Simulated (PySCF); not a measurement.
# SmCl₆ (-3): ligand-field states

Wanted: ligand-field states for SmCl₆ (-3).

Programs: PySCF 2.14.0, with routines of our own; each step states its level. All values are computed. Atoms count from 0.

## Step 1: The starting structure

7 atoms, charge -3, states of the metal's open shell are computed; geometry from: model geometry, bond lengths from ionic radii.

## Step 2: Ligand-field states: state-averaged CASSCF in water

What the job is given:

```
{"job": {"kind": "lf", "basis": {"metal": "x2c-TZVPall", "ligand": "x2c-SVPall"}, "nevpt": false, "solvent": "water", "roots": {"6": 21, "4": 128, "2": 130}}, "charge": -3, "metal": "Sm", "open_shell": "f5"}
Sm     0.000000     0.000000     0.000000
Cl     0.000000     0.000000     2.668000
Cl     0.000000     0.000000    -2.668000
Cl     2.668000     0.000000     0.000000
Cl    -2.668000     0.000000     0.000000
Cl     0.000000     2.668000     0.000000
Cl    -0.000000    -2.668000     0.000000
```

Method: state-averaged CASSCF of the metal f shell, state-interaction spin-orbit coupling.

The run is started by

```console
$ OMP_NUM_THREADS=1 python lf_run.py task.json out
```

This one command runs all jobs of the session in turn.

Log:

```text
basis functions 212, electrons 167, active (5e, 7o)
stage 1: DIIS on the effective Fock matrix, level shift 0.30
cycle   1  E = -13177.1649433230  dE = -1.318e+04  max|g| = 3.459e+00
cycle   2  E = -13180.7928229830  dE = -3.628e+00  max|g| = 3.504e+00
cycle   3  E = -13178.9051526010  dE =  1.888e+00  max|g| = 3.421e+00
cycle   4  E = -13188.3036795880  dE = -9.399e+00  max|g| = 2.886e-01
cycle   5  E = -13186.9595360308  dE =  1.344e+00  max|g| = 1.411e+00
cycle   6  E = -13182.3545450951  dE =  4.605e+00  max|g| = 3.370e+00
cycle   7  E = -13186.5710134413  dE = -4.216e+00  max|g| = 1.950e+00
cycle   8  E = -13188.0513325098  dE = -1.480e+00  max|g| = 6.743e-01
cycle   9  E = -13187.6095598460  dE =  4.418e-01  max|g| = 1.093e+00
cycle  10  E = -13187.0686095005  dE =  5.410e-01  max|g| = 1.586e+00
cycle  11  E = -13188.3201073404  dE = -1.251e+00  max|g| = 3.271e-01
cycle  12  E = -13188.3979314916  dE = -7.782e-02  max|g| = 2.621e-01
cycle  13  E = -13188.4338689105  dE = -3.594e-02  max|g| = 1.741e-01
cycle  14  E = -13188.4128139152  dE =  2.105e-02  max|g| = 2.079e-01
cycle  15  E = -13188.4234782799  dE = -1.066e-02  max|g| = 1.457e-01
stage 2: quasi-Newton rotations from the point of smallest gradient
cycle  17  E = -13188.4793986007  dE = -5.592e-02  max|g| = 1.176e-01
cycle  18  E = -13188.4856261298  dE = -6.228e-03  max|g| = 4.041e-02
cycle  19  E = -13188.4861971875  dE = -5.711e-04  max|g| = 2.486e-03
cycle  20  E = -13188.4862168055  dE = -1.962e-05  max|g| = 6.794e-04
cycle  21  E = -13188.4862186466  dE = -1.841e-06  max|g| = 1.555e-04
cycle  22  E = -13188.4862187100  dE = -6.333e-08  max|g| = 3.242e-05
cycle  23  E = -13188.4862187128  dE = -2.812e-09  max|g| = 9.287e-06
converged average energy = -13188.4862187128

 mult deg   label        CASSCF/cm-1   NEVPT2/cm-1
   6   3   6T1u                0.0
   6   2   6Eu               111.7
   6   3   6T2u              203.9
   6   3   6T1u              460.0
   6   3   6T2u             6725.1
   6   1   6A2u             6750.2
   6   3   6T1u             6821.1
   4   1   4A1u            21764.7
   4   3   4T1u            21775.5
   4   3   4T2u            21807.0
   4   1   4A2u            21959.1
   4   3   4T2u            22085.6
   4   3   4T1u            22136.0
   4   2   4Eu             22145.0
   4   1   4A2u            22148.3
   4   3   4T2u            22156.6
   4   1   4A2u            22214.8
   4   2   4Eu             22260.2
   4   3   4T1u            22268.1
   4   3   4T2u            22292.3
   4   3   4T1u            22299.9
   4   1   4A1u            22314.6
   4   3   4T1u            22586.5
   4   3   4T2u            22602.0
   4   2   4Eu             23184.9
   4   3   4T1u            23189.2
   4   1   4A1u            23195.7
   4   3   4T2u            23279.6
   4   3   4T2u            26098.4
   4   3   4T1u            26178.0
   4   2   4Eu             26196.0
   4   3   4T1u            26230.3
   4   3   4T2u            26265.4
   4   1   4A2u            26296.2
   4   1   4A1u            27410.6
   4   3   4T1u            27422.0
   4   2   4Eu             27429.4
   4   3   4T2u            27482.2
   4   3   4T1u            27510.8
   4   2   4Eu             27532.3
   4   3   4T2u            27536.9
   4   3   4T2u            29056.1
   4   2   4Eu             29232.7
   4   3   4T1u            30341.1
   4   2   4Eu             30493.8
   4   3   4T2u            30517.8
   4   3   4T1u            30528.0
   6   3   6T1u            30785.7
   2   3   2T2u            32740.3
   2   2   2Eu             32740.7
   2   3   2T2u            32788.5
   2   3   2T1u            32827.0
   2   1   2A1u            33067.6
   2   3   2T1u            33092.0
   2   2   2Eu             33101.6
   4   3   4T1u            33136.1
   4   2   4Eu             33341.5
   4   1   4A1u            33423.5
   4   3   4T1u            33526.5
   4   3   4T2u            33611.0

spin-orbit levels / cm-1
      0.00  x2  6T1u 0.48 6Eu 0.28 6T2u 0.14
    112.16  x4  6T2u 0.31 6T1u 0.26 6T1u 0.25
   1048.56  x2  6T2u 0.44 6T1u 0.39 6Eu 0.13
   1143.90  x2  6T2u 0.50 6T1u 0.20 6T1u 0.19
   1164.40  x4  6T1u 0.40 6T1u 0.25 6Eu 0.25
   2283.84  x2  6T2u 0.47 6T1u 0.36 6Eu 0.14
   2371.18  x4  6T1u 0.31 6T1u 0.29 6Eu 0.20
   2399.58  x4  6T1u 0.34 6T2u 0.25 6T1u 0.22
   3709.45  x4  6T2u 0.48 6T1u 0.29 6T1u 0.15
   3754.00  x4  6Eu 0.35 6T1u 0.31 6T1u 0.22
   3754.50  x2  6T2u 0.42 6T1u 0.22 6Eu 0.18
   3768.72  x2  6T1u 0.47 6T1u 0.43 6Eu 0.07
   5178.70  x2  6Eu 0.52 6T2u 0.33 6T1u 0.07
   5180.95  x4  6T1u 0.44 6T2u 0.28 6T1u 0.20
   5192.51  x2  6T1u 0.48 6T1u 0.31 6T2u 0.19
   5264.44  x2  6T1u 0.40 6Eu 0.26 6T1u 0.22
   5273.10  x4  6T2u 0.36 6T1u 0.35 6Eu 0.16
   6618.16  x4  6T1u 0.57 6Eu 0.23 6T2u 0.16
   6677.85  x4  6T2u 0.40 6T1u 0.28 6Eu 0.28
   6834.58  x2  6T1u 0.54 6Eu 0.27 6T1u 0.12
```

Wall time 49 s (1 thread of Arm Neoverse V2, shared host); peak memory 0.69 GiB.

Key values:

| quantity | value |
| --- | --- |
| spin-orbit constant ζ | 1207 cm⁻¹ |

Powder susceptibility:

```
T (K)  χT (cm³ K/mol)  μ(eff)
    2           0.005    0.21
    5           0.010    0.28
   10           0.016    0.36
   20           0.030    0.49
   30           0.044    0.59
   50           0.074    0.77
   75           0.108    0.93
  100           0.137    1.05
  150           0.184    1.21
  200           0.227    1.35
  250           0.269    1.47
  300           0.312    1.58
```

## Step 3: Ligand-field states: state-averaged CASSCF (shift 0.1) in water

What the job is given:

```
{"job": {"kind": "lf", "basis": {"metal": "x2c-TZVPall", "ligand": "x2c-SVPall"}, "nevpt": false, "solvent": "water", "roots": {"6": 21, "4": 128, "2": 130}, "shift": 0.1}, "charge": -3, "metal": "Sm", "open_shell": "f5"}
Sm     0.000000     0.000000     0.000000
Cl     0.000000     0.000000     2.668000
Cl     0.000000     0.000000    -2.668000
Cl     2.668000     0.000000     0.000000
Cl    -2.668000     0.000000     0.000000
Cl     0.000000     2.668000     0.000000
Cl    -0.000000    -2.668000     0.000000
```

Method: state-averaged CASSCF of the metal f shell, state-interaction spin-orbit coupling.

Log:

```text
basis functions 212, electrons 167, active (5e, 7o)
stage 1: DIIS on the effective Fock matrix, level shift 0.10
cycle   1  E = -13177.1649433230  dE = -1.318e+04  max|g| = 3.459e+00
cycle   2  E = -13161.2553011586  dE =  1.591e+01  max|g| = 6.098e+00
cycle   3  E = -13149.5350230001  dE =  1.172e+01  max|g| = 6.087e+00
cycle   4  E = -13187.8657138750  dE = -3.833e+01  max|g| = 4.468e-01
cycle   5  E = -13188.4457458140  dE = -5.800e-01  max|g| = 1.159e-01
cycle   6  E = -13188.0940294114  dE =  3.517e-01  max|g| = 6.164e-01
cycle   7  E = -13188.4482152009  dE = -3.542e-01  max|g| = 1.889e-01
cycle   8  E = -13188.4222422661  dE =  2.597e-02  max|g| = 2.363e-01
cycle   9  E = -13188.3304585079  dE =  9.178e-02  max|g| = 3.914e-01
cycle  10  E = -13188.4056635062  dE = -7.520e-02  max|g| = 1.749e-01
cycle  11  E = -13188.3867832475  dE =  1.888e-02  max|g| = 3.129e-01
cycle  12  E = -13188.3875030395  dE = -7.198e-04  max|g| = 2.353e-01
cycle  13  E = -13188.3812033392  dE =  6.300e-03  max|g| = 2.970e-01
cycle  14  E = -13188.3836464237  dE = -2.443e-03  max|g| = 2.683e-01
cycle  15  E = -13188.3888820530  dE = -5.236e-03  max|g| = 2.460e-01
stage 2: quasi-Newton rotations from the point of smallest gradient
cycle  17  E = -13188.4827044162  dE = -3.696e-02  max|g| = 6.957e-02
cycle  18  E = -13188.4852796087  dE = -2.575e-03  max|g| = 4.697e-02
cycle  19  E = -13188.4862031404  dE = -9.235e-04  max|g| = 2.416e-03
cycle  20  E = -13188.4862169299  dE = -1.379e-05  max|g| = 6.701e-04
cycle  21  E = -13188.4862186336  dE = -1.704e-06  max|g| = 1.487e-04
cycle  22  E = -13188.4862187094  dE = -7.576e-08  max|g| = 4.001e-05
cycle  23  E = -13188.4862187128  dE = -3.402e-09  max|g| = 7.705e-06
converged average energy = -13188.4862187128

 mult deg   label        CASSCF/cm-1   NEVPT2/cm-1
   6   3   6T1u                0.0
   6   2   6Eu               111.7
   6   3   6T2u              204.0
   6   3   6T1u              460.0
   6   3   6T2u             6725.1
   6   1   6A2u             6750.2
   6   3   6T1u             6821.1
   4   1   4A1u            21764.7
   4   3   4T1u            21775.5
   4   3   4T2u            21807.0
   4   1   4A2u            21959.1
   4   3   4T2u            22085.7
   4   3   4T1u            22136.1
   4   2   4Eu             22145.0
   4   1   4A2u            22148.4
   4   3   4T2u            22156.6
   4   1   4A2u            22214.8
   4   2   4Eu             22260.2
   4   3   4T1u            22268.2
   4   3   4T2u            22292.3
   4   3   4T1u            22300.0
   4   1   4A1u            22314.7
   4   3   4T1u            22586.5
   4   3   4T2u            22602.0
   4   2   4Eu             23184.9
   4   3   4T1u            23189.3
   4   1   4A1u            23195.8
   4   3   4T2u            23279.6
   4   3   4T2u            26098.4
   4   3   4T1u            26178.1
   4   2   4Eu             26196.0
   4   3   4T1u            26230.3
   4   3   4T2u            26265.5
   4   1   4A2u            26296.2
   4   1   4A1u            27410.6
   4   3   4T1u            27422.0
   4   2   4Eu             27429.4
   4   3   4T2u            27482.3
   4   3   4T1u            27510.8
   4   2   4Eu             27532.3
   4   3   4T2u            27536.9
   4   3   4T2u            29056.1
   4   2   4Eu             29232.7
   4   3   4T1u            30341.2
   4   2   4Eu             30493.8
   4   3   4T2u            30517.9
   4   3   4T1u            30528.0
   6   3   6T1u            30785.8
   2   3   2T2u            32740.3
   2   2   2Eu             32740.8
   2   3   2T2u            32788.5
   2   3   2T1u            32827.0
   2   1   2A1u            33067.6
   2   3   2T1u            33092.0
   2   2   2Eu             33101.6
   4   3   4T1u            33136.1
   4   2   4Eu             33341.5
   4   1   4A1u            33423.5
   4   3   4T1u            33526.5
   4   3   4T2u            33611.1

spin-orbit levels / cm-1
      0.00  x2  6T1u 0.48 6Eu 0.28 6T2u 0.14
    112.17  x4  6T2u 0.31 6T1u 0.26 6T1u 0.25
   1048.56  x2  6T2u 0.44 6T1u 0.39 6Eu 0.13
   1143.91  x2  6T2u 0.50 6T1u 0.20 6T1u 0.19
   1164.41  x4  6T1u 0.40 6T1u 0.25 6Eu 0.25
   2283.84  x2  6T2u 0.47 6T1u 0.36 6Eu 0.14
   2371.19  x4  6T1u 0.31 6T1u 0.29 6Eu 0.20
   2399.59  x4  6T1u 0.34 6T2u 0.25 6T1u 0.22
   3709.46  x4  6T2u 0.48 6T1u 0.29 6T1u 0.15
   3754.02  x4  6Eu 0.35 6T1u 0.31 6T1u 0.22
   3754.51  x2  6T2u 0.42 6T1u 0.22 6Eu 0.18
   3768.74  x2  6T1u 0.47 6T1u 0.43 6Eu 0.07
   5178.71  x2  6Eu 0.52 6T2u 0.33 6T1u 0.07
   5180.96  x4  6T1u 0.44 6T2u 0.28 6T1u 0.20
   5192.52  x2  6T1u 0.48 6T1u 0.31 6T2u 0.19
   5264.46  x2  6T1u 0.40 6Eu 0.26 6T1u 0.22
   5273.12  x4  6T2u 0.36 6T1u 0.35 6Eu 0.16
   6618.17  x4  6T1u 0.57 6Eu 0.23 6T2u 0.16
   6677.86  x4  6T2u 0.40 6T1u 0.28 6Eu 0.28
   6834.60  x2  6T1u 0.54 6Eu 0.27 6T1u 0.12
```

Wall time 43 s (1 thread of Arm Neoverse V2, shared host); peak memory 0.7 GiB.

From this job:

| quantity | value |
| --- | --- |
| spin-orbit constant ζ | 1207 cm⁻¹ |

Powder susceptibility:

| T (K) | χT (cm³ K/mol) | μ(eff) |
| --- | --- | --- |
| 2 | 0.005 | 0.21 |
| 20 | 0.030 | 0.49 |
| 100 | 0.137 | 1.05 |
| 300 | 0.312 | 1.58 |

## Step 4: The runs side by side

From the CASSCF states (cm⁻¹; the spread is that of the fitted one-electron ligand-field levels):

```csv
step,setting,ground state,next state,orbital spread,ζ,"μ(eff), 300 K"
2,as given,6T1u,6Eu at 112,671,1207,1.58
3,shift 0.1,6T1u,6Eu at 112,671,1207,1.58
```

## Step 5: What came out

| quantity | value |
| --- | --- |
| spin-orbit constant ζ (step 2, state-averaged CASSCF in water) | 1207 cm⁻¹ |
| ground multiplicity, μ(eff) at 300 K (step 2, 6 donors at 2.67 Å) | 6, 1.58 μB |
| ground multiplicity, μ(eff) at 300 K (step 3, 6 donors at 2.67 Å) | 6, 1.58 μB |

In step 2, χT goes from 0.01 at 2 K to 0.31 cm³ K/mol at 300 K, as higher levels fill or mix in.
